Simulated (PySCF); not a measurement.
# C₆H₈NOP: a tour of settings, part 2 of 2

PySCF 2.14.0. Atoms count from 0. The steps go on from the part before.

## Step 5: J couplings: PBE/IGLO-II

Job settings and geometry (Å):

```
{"job": {"kind": "j", "xc": "PBE", "basis": "IGLO-II", "scf": {"damp": 0.1}}, "charge": 0, "multiplicity": 1}
C      2.560460    -1.913988    -1.289070
C      2.038240    -1.206085    -0.476776
C      1.360927    -0.359613     0.474595
P      0.116448     0.734600    -0.394270
C     -0.804685     1.301707     1.142754
O     -0.002677     2.177315     1.894670
C     -1.080165    -0.631040    -0.888823
C     -2.315009    -0.052230    -1.325493
N     -3.297864     0.430980    -1.655591
H      3.043379    -2.534350    -1.982970
H      2.079738     0.301858     0.967832
H      0.861344    -0.967953     1.236868
H     -1.032286     0.453978     1.798572
H     -1.750048     1.771854     0.837205
H      0.105635     3.002386     1.408905
H     -1.265958    -1.306984    -0.047355
H     -0.624476    -1.190403    -1.710965
```

Method: PBE/IGLO-II indirect spin-spin coupling, non-relativistic, gas phase.

What it wrote:

```text
damping 0.10 in the first 6 cycles
final grid: 144352 points
cycle   1  E = -703.9726817146  dE =  1.040e+00  |g| = 9.538e-01  |ddm| = 3.564e+00
cycle   2  E = -703.5707595924  dE =  4.019e-01  |g| = 1.676e+00  |ddm| = 2.134e+00
cycle   3  E = -702.1086838705  dE =  1.462e+00  |g| = 3.227e+00  |ddm| = 3.094e+00
cycle   4  E = -687.2267711905  dE =  1.488e+01  |g| = 6.294e+00  |ddm| = 1.464e+01
cycle   5  E = -615.8358130246  dE =  7.139e+01  |g| = 1.673e+01  |ddm| = 3.184e+01
cycle   6  E = -569.7327314276  dE =  4.610e+01  |g| = 1.927e+01  |ddm| = 3.404e+01
cycle   7  E = -281.9190629380  dE =  2.878e+02  |g| = 3.082e+01  |ddm| = 5.134e+01
cycle   8  E = -613.4390221689  dE = -3.315e+02  |g| = 1.435e+01  |ddm| = 1.251e+02
cycle   9  E = -616.0019645566  dE = -2.563e+00  |g| = 1.432e+01  |ddm| = 1.176e+02
cycle  10  E = -668.8279470194  dE = -5.283e+01  |g| = 9.271e+00  |ddm| = 2.734e+01
cycle  11  E = -651.0094480594  dE =  1.782e+01  |g| = 8.911e+00  |ddm| = 2.421e+01
cycle  12  E = -688.3531794268  dE = -3.734e+01  |g| = 5.138e+00  |ddm| = 1.743e+01
cycle  13  E = -644.0698297719  dE =  4.428e+01  |g| = 1.088e+01  |ddm| = 2.633e+01
cycle  14  E = -699.3269412059  dE = -5.526e+01  |g| = 3.619e+00  |ddm| = 2.463e+01
cycle  15  E = -703.2581385809  dE = -3.931e+00  |g| = 1.784e+00  |ddm| = 3.713e+00
cycle  16  E = -703.4743706042  dE = -2.162e-01  |g| = 1.735e+00  |ddm| = 2.826e+00
cycle  17  E = -704.0971319543  dE = -6.228e-01  |g| = 5.123e-01  |ddm| = 1.111e+00
cycle  18  E = -704.0981020595  dE = -9.701e-04  |g| = 4.863e-01  |ddm| = 6.170e-01
cycle  19  E = -704.1502163467  dE = -5.211e-02  |g| = 1.575e-01  |ddm| = 3.329e-01
cycle  20  E = -704.1555964279  dE = -5.380e-03  |g| = 5.979e-02  |ddm| = 1.519e-01
cycle  21  E = -704.1565282558  dE = -9.318e-04  |g| = 1.475e-02  |ddm| = 6.129e-02
cycle  22  E = -704.1565728368  dE = -4.458e-05  |g| = 7.743e-03  |ddm| = 2.185e-02
cycle  23  E = -704.1565872976  dE = -1.446e-05  |g| = 2.386e-03  |ddm| = 8.405e-03
cycle  24  E = -704.1565887777  dE = -1.480e-06  |g| = 5.467e-04  |ddm| = 2.685e-03
cycle  25  E = -704.1565888470  dE = -6.927e-08  |g| = 1.937e-04  |ddm| = 6.587e-04
cycle  26  E = -704.1565888520  dE = -5.073e-09  |g| = 1.162e-04  |ddm| = 2.613e-04
cycle  27  E = -704.1565888546  dE = -2.599e-09  |g| = 6.233e-05  |ddm| = 1.384e-04
cycle  28  E = -704.1565888555  dE = -8.563e-10  |g| = 1.772e-05  |ddm| = 5.589e-05
converged SCF energy = -704.1565888555

Indirect spin-spin couplings (Hz)
  i      j    bonds     total        FC       PSO       DSO        SD
  0 C    3 P    3      3.858     3.473    -0.401    -0.055     0.842
  0 C    9 H    1    235.379   235.745    -0.873     0.507         -
  0 C   10 H    3      3.117     2.880     0.646    -0.410         -
  0 C   11 H    3      2.814     2.607     0.595    -0.389         -
  0 C   13 H    5      0.415     0.424     0.249    -0.258         -
  1 C    3 P    2      6.988     7.781    -0.213     0.070    -0.651
  1 C    9 H    2     48.322    44.324     5.173    -1.175         -
  1 C   10 H    2    -10.047    -9.974    -0.045    -0.029         -
  1 C   11 H    2     -8.073    -7.993    -0.066    -0.014         -
  1 C   12 H    4     -0.227    -0.243     0.107    -0.092         -
  1 C   13 H    4      1.762     1.796     0.251    -0.285         -
  2 C    3 P    1    -53.992   -57.675    -2.670     0.254     6.099
  2 C    9 H    3      3.338     3.292     0.501    -0.455         -
  2 C   10 H    1    124.794   123.201     0.564     1.029         -
  2 C   11 H    1    123.499   121.866     0.560     1.073         -
  2 C   12 H    3      5.661     5.606    -0.210     0.265         -
  2 C   13 H    3      6.375     6.458     0.268    -0.350         -
  2 C   15 H    3      4.268     4.236    -0.232     0.263         -
  2 C   16 H    3     -0.026    -0.026    -0.073     0.073         -
  3 P    4 C    1    -50.938   -54.723    -3.405     0.268     6.922
  3 P    5 O    2     -5.938    -8.144     2.870    -0.003    -0.661
  3 P    6 C    1    -55.482   -60.552    -1.420     0.257     6.234
  3 P    7 C    2     11.487    11.994    -0.073     0.091    -0.524
  3 P    8 N    3     -0.946    -0.552     0.175     0.029    -0.598
  3 P    9 H    4     -3.765    -3.544     0.145    -0.315    -0.051
  3 P   10 H    2     15.029    14.541     0.145     0.017     0.326
  3 P   11 H    2      1.698     2.051    -0.115    -0.059    -0.179
  3 P   12 H    2     -1.463    -0.707    -0.432    -0.070    -0.255
  3 P   13 H    2     36.029    36.306    -0.418    -0.005     0.146
  3 P   14 H    3     -3.044    -2.989    -0.120     0.046     0.019
  3 P   15 H    2      5.619     5.762     0.148    -0.060    -0.232
  3 P   16 H    2      8.727     8.288     0.108     0.019     0.312
  4 C   10 H    3     -0.203    -0.172    -0.100     0.068         -
  4 C   11 H    3      4.085     4.112    -0.318     0.291         -
  4 C   12 H    1    133.819   132.968    -0.302     1.152         -
  4 C   13 H    1    129.122   128.216    -0.211     1.117         -
  4 C   14 H    2     -2.173    -2.254     0.573    -0.491         -
  4 C   15 H    3      3.891     3.836    -0.211     0.266         -
  4 C   16 H    3      8.734     8.775     0.291    -0.332         -
  5 O   12 H    2    -13.921   -13.102    -0.876     0.058         -
  5 O   13 H    2     -2.447    -1.882    -0.721     0.157         -
  5 O   14 H    1    -56.302   -45.335   -10.575    -0.392         -
  5 O   15 H    4      0.152     0.112    -0.055     0.095         -
  5 O   16 H    4     -0.194    -0.253    -0.129     0.189         -
  6 C   10 H    3      8.177     8.245     0.283    -0.351         -
  6 C   11 H    3      4.053     3.999    -0.184     0.238         -
  6 C   12 H    3      2.373     2.353    -0.218     0.238         -
  6 C   13 H    3     -0.358    -0.369    -0.096     0.107         -
  6 C   14 H    4     -0.342    -0.261     0.220    -0.301         -
  6 C   15 H    1    125.565   123.928     0.562     1.074         -
  6 C   16 H    1    127.505   125.936     0.531     1.038         -
  7 C   10 H    4      1.357     1.382     0.253    -0.278         -
  7 C   11 H    4     -0.228    -0.247     0.098    -0.079         -
  7 C   15 H    2     -7.436    -7.396    -0.094     0.055         -
  7 C   16 H    2     -9.116    -9.090    -0.066     0.040         -
  8 N   15 H    3     -0.759    -0.646    -0.302     0.188         -
  8 N   16 H    3     -0.858    -0.723    -0.329     0.194         -
  9 H   10 H    4     -3.374    -3.262     1.365    -1.477         -
  9 H   11 H    4     -3.298    -3.183     1.332    -1.447         -
  9 H   13 H    6     -0.354    -0.219     0.745    -0.880         -
 10 H   11 H    2    -14.300   -14.534     1.906    -1.672         -
 10 H   12 H    4     -0.264    -0.249     0.010    -0.025         -
 10 H   13 H    4     -0.780    -0.570     1.272    -1.482         -
 10 H   15 H    4     -0.301    -0.201     1.002    -1.102         -
 10 H   16 H    4     -0.593    -0.409     1.219    -1.404         -
 11 H   12 H    4      0.258    -0.119    -2.160     2.537         -
 11 H   15 H    4      0.250    -0.098    -1.967     2.314         -
 11 H   16 H    4     -0.178    -0.149     0.140    -0.169         -
 12 H   13 H    2    -10.564   -10.672     1.641    -1.533         -
 12 H   14 H    3     14.056    14.160     4.163    -4.267         -
 12 H   15 H    4      0.154    -0.169    -1.891     2.214         -
 12 H   16 H    4     -0.436    -0.335     0.979    -1.080         -
 13 H   14 H    3      3.279     3.317     0.334    -0.372         -
 13 H   15 H    4     -0.195    -0.186    -0.048     0.039         -
 13 H   16 H    4     -0.753    -0.588     1.204    -1.369         -
 14 H   15 H    5     -0.187     0.015     1.135    -1.336         -
 14 H   16 H    5     -0.357    -0.123     1.086    -1.320         -
 15 H   16 H    2    -13.911   -14.136     1.950    -1.724         -
```

Run time: 74 s. Hardware: 1 thread of Intel Xeon 6975P-C, shared host; peak memory 0.85 GiB.

This run: J(C0,H9) 235.4 Hz, J(C4,H12) 131.5 Hz, J(C6,H15) 126.5 Hz (means over like pairs).

## Step 6: Spin-spin couplings: HSE06/def2-SVPD

Settings changed since step 5:

```diff
@@ -1,2 +1,2 @@
-{"job": {"kind": "j", "xc": "PBE", "basis": "IGLO-II", "scf": {"damp": 0.1}}, "charge": 0, "multiplicity": 1}
+{"job": {"kind": "j", "xc": "HSE06", "basis": "def2-SVPD", "scf": {"level_shift": 0.1, "conv": 1e-07}}, "charge": 0, "multiplicity": 1}
 C      2.560460    -1.913988    -1.289070
```

Method: HSE06/def2-SVPD indirect spin-spin coupling, non-relativistic, gas phase.

What it wrote:

```text
final grid: 144352 points
cycle   1  E = -703.6966707003  dE =  1.125e+00  |g| = 7.373e-01  |ddm| = 9.773e+00
cycle   2  E = -703.5391380312  dE =  1.575e-01  |g| = 1.165e+00  |ddm| = 2.613e+00
cycle   3  E = -703.8148783260  dE = -2.757e-01  |g| = 1.551e-01  |ddm| = 1.266e+00
cycle   4  E = -703.8200814460  dE = -5.203e-03  |g| = 5.530e-02  |ddm| = 3.311e-01
cycle   5  E = -703.8206939351  dE = -6.125e-04  |g| = 1.591e-02  |ddm| = 9.087e-02
cycle   6  E = -703.8207490699  dE = -5.513e-05  |g| = 4.975e-03  |ddm| = 3.350e-02
cycle   7  E = -703.8207538274  dE = -4.757e-06  |g| = 2.043e-03  |ddm| = 1.040e-02
cycle   8  E = -703.8207545655  dE = -7.381e-07  |g| = 5.599e-04  |ddm| = 3.601e-03
cycle   9  E = -703.8207546286  dE = -6.312e-08  |g| = 1.457e-04  |ddm| = 1.211e-03
level shift removed, Fock matrix diagonalised once more
converged SCF energy = -703.8207546286

Indirect spin-spin couplings (Hz)
  i      j    bonds     total        FC       PSO       DSO        SD
  0 C    3 P    3     12.405    12.048    -0.408    -0.056     0.821
  0 C    9 H    1    322.610   323.650    -1.574     0.534         -
  0 C   10 H    3      9.610     9.448     0.576    -0.414         -
  0 C   11 H    3      9.017     8.875     0.535    -0.393         -
  0 C   13 H    5      0.668     0.739     0.188    -0.259         -
  1 C    3 P    2     -3.506    -2.747    -0.122     0.073    -0.710
  1 C    9 H    2     46.132    42.354     4.961    -1.183         -
  1 C   10 H    2    -20.363   -20.249    -0.092    -0.023         -
  1 C   11 H    2    -17.814   -17.705    -0.102    -0.008         -
  1 C   12 H    4     -0.380    -0.355     0.065    -0.089         -
  1 C   13 H    4      1.301     1.427     0.158    -0.284         -
  1 C   15 H    4     -0.187    -0.283    -0.046     0.142         -
  2 C    3 P    1    -17.902   -21.799    -1.989     0.256     5.630
  2 C    9 H    3      4.923     4.967     0.410    -0.454         -
  2 C   10 H    1    172.830   171.013     0.809     1.009         -
  2 C   11 H    1    168.295   166.445     0.800     1.051         -
  2 C   12 H    3      6.368     6.237    -0.131     0.262         -
  2 C   13 H    3      8.051     8.242     0.161    -0.352         -
  2 C   15 H    3      4.769     4.676    -0.170     0.262         -
  2 C   16 H    3      0.121     0.112    -0.063     0.073         -
  3 P    4 C    1     -5.777    -9.954    -2.594     0.269     6.501
  3 P    5 O    2    -16.866   -18.538     2.131    -0.004    -0.455
  3 P    6 C    1    -24.075   -29.097    -0.983     0.259     5.745
  3 P    7 C    2      3.116     3.674    -0.042     0.094    -0.611
  3 P    8 N    3     -4.048    -3.716     0.219     0.029    -0.580
  3 P    9 H    4     -4.622    -4.324     0.066    -0.315    -0.049
  3 P   10 H    2      3.471     3.049     0.079     0.015     0.328
  3 P   11 H    2     -4.363    -3.600    -0.496    -0.056    -0.211
  3 P   12 H    2     -6.094    -4.976    -0.738    -0.068    -0.313
  3 P   13 H    2     18.785    19.095    -0.454    -0.008     0.151
  3 P   14 H    3     -2.463    -2.595     0.039     0.041     0.051
  3 P   15 H    2     -0.995    -0.424    -0.250    -0.056    -0.264
  3 P   16 H    2      0.215    -0.119     0.009     0.019     0.306
  4 C    9 H    5     -0.180    -0.082     0.116    -0.214         -
  4 C   10 H    3     -0.132    -0.111    -0.090     0.070         -
  4 C   11 H    3      4.629     4.580    -0.240     0.290         -
  4 C   12 H    1    182.979   181.821     0.039     1.120         -
  4 C   13 H    1    179.652   178.461     0.109     1.082         -
  4 C   14 H    2     -4.566    -4.627     0.550    -0.489         -
  4 C   15 H    3      4.591     4.453    -0.123     0.261         -
  4 C   16 H    3     10.156    10.298     0.192    -0.334         -
  5 O   10 H    4     -0.184    -0.155     0.116    -0.145         -
  5 O   12 H    2    -11.751   -10.901    -0.910     0.060         -
  5 O   13 H    2     -3.296    -2.813    -0.634     0.152         -
  5 O   14 H    1    -91.159   -80.732   -10.034    -0.394         -
  5 O   15 H    4      0.242     0.181    -0.032     0.094         -
  5 O   16 H    4     -0.420    -0.538    -0.070     0.188         -
  6 C   10 H    3      9.807     9.983     0.177    -0.353         -
  6 C   11 H    3      4.627     4.503    -0.111     0.235         -
  6 C   12 H    3      2.765     2.684    -0.157     0.237         -
  6 C   13 H    3     -0.333    -0.360    -0.080     0.107         -
  6 C   14 H    4     -0.511    -0.337     0.128    -0.301         -
  6 C   15 H    1    170.268   168.408     0.810     1.050         -
  6 C   16 H    1    175.506   173.691     0.800     1.015         -
  7 C   10 H    4      1.104     1.224     0.156    -0.276         -
  7 C   11 H    4     -0.365    -0.344     0.056    -0.076         -
  7 C   15 H    2    -16.479   -16.403    -0.137     0.062         -
  7 C   16 H    2    -18.723   -18.658    -0.112     0.048         -
  8 N   15 H    3     -3.717    -3.665    -0.240     0.188         -
  8 N   16 H    3     -3.969    -3.900    -0.262     0.194         -
  9 H   10 H    4     -4.018    -3.662     1.126    -1.483         -
  9 H   11 H    4     -3.890    -3.533     1.095    -1.452         -
  9 H   12 H    6     -0.242     0.000     0.488    -0.730         -
  9 H   13 H    6     -0.531    -0.202     0.553    -0.882         -
  9 H   14 H    7     -0.258     0.003     0.469    -0.729         -
  9 H   15 H    6     -0.203    -0.036     0.386    -0.553         -
 10 H   11 H    2    -15.749   -15.749     1.717    -1.717         -
 10 H   12 H    4     -0.179    -0.230     0.085    -0.034         -
 10 H   13 H    4     -1.133    -0.558     0.914    -1.489         -
 10 H   15 H    4     -0.583    -0.218     0.744    -1.109         -
 10 H   16 H    4     -0.953    -0.415     0.872    -1.411         -
 11 H   12 H    4      0.714    -0.187    -1.635     2.537         -
 11 H   13 H    4     -0.399    -0.036     0.664    -1.027         -
 11 H   14 H    5     -0.387     0.026     1.050    -1.463         -
 11 H   15 H    4      0.658    -0.174    -1.481     2.313         -
 12 H   13 H    2    -13.112   -13.002     1.474    -1.584         -
 12 H   14 H    3     10.449    11.421     3.321    -4.293         -
 12 H   15 H    4      0.587    -0.212    -1.414     2.213         -
 12 H   16 H    4     -0.688    -0.331     0.731    -1.087         -
 13 H   14 H    3      2.376     2.252     0.524    -0.400         -
 13 H   16 H    4     -1.031    -0.527     0.871    -1.375         -
 14 H   15 H    5     -0.472     0.023     0.848    -1.343         -
 14 H   16 H    5     -0.686    -0.092     0.731    -1.325         -
 15 H   16 H    2    -15.328   -15.310     1.752    -1.769         -
```

Wall time 78 s (1 thread of Intel Xeon 6975P-C, shared host); peak memory 1.2 GiB.

The basis is not made for couplings: without tight functions at the nuclei these values are rough.

In short: J(C0,H9) 322.6 Hz, J(C4,H12) 181.3 Hz, J(C6,H15) 172.9 Hz (means over like pairs).

## Step 7: Comparing the runs: spin-spin couplings

Couplings (Hz), each a mean over the pairs like the one named, with basis size and wall time:

```csv
run,C0–H9,C4–H12,C6–H15,C2–H10,P3–C4,P3–C6,C2–P3,functions,time
HCTH407/MINI,134.8,73.8,71.3,70.8,-63.5,-61.9,-58.5,57,9.9 s
OPBE/ANO-RCC-VDZP,256.1,111.3,94.8,90.3,1.5,-23.5,-26.9,170,1.9 min
PBE/IGLO-II,235.4,131.5,126.5,124.1,-50.9,-55.5,-54.0,259,74 s
HSE06/def2-SVPD,322.6,181.3,172.9,170.6,-5.8,-24.1,-17.9,251,78 s
```

## Step 8: Summary of results

What follows sums up all 2 parts.

| quantity | value |
| --- | --- |
| largest coupling of the table (HCTH407/MINI) | ¹J(C,H) C0–H9, 134.8 Hz |
| range of J(C0,H9), mean over like pairs | 134.8 to 322.6 Hz |
| property runs in this session | 5, of which 1 failed and 1 gave unsound results |

Single values in the summary come from the first run of each kind that ended normally (HCTH407/MINI), which need not be the best level. A minimal basis gives no usable values, so read them as a test of settings alone. Of the pairs tabulated at HCTH407/MINI, C0–H9 couples most strongly (134.8 Hz; Fermi contact 134.6 Hz). Couplings across rotatable bonds belong to this one conformer; where others are populated, the observed values are averages. The coupling C0–H9, as a mean over pairs of its kind, runs from 134.8 Hz (HCTH407/MINI) to 322.6 Hz (HSE06/def2-SVPD). Couplings from bases without tight functions are rough.
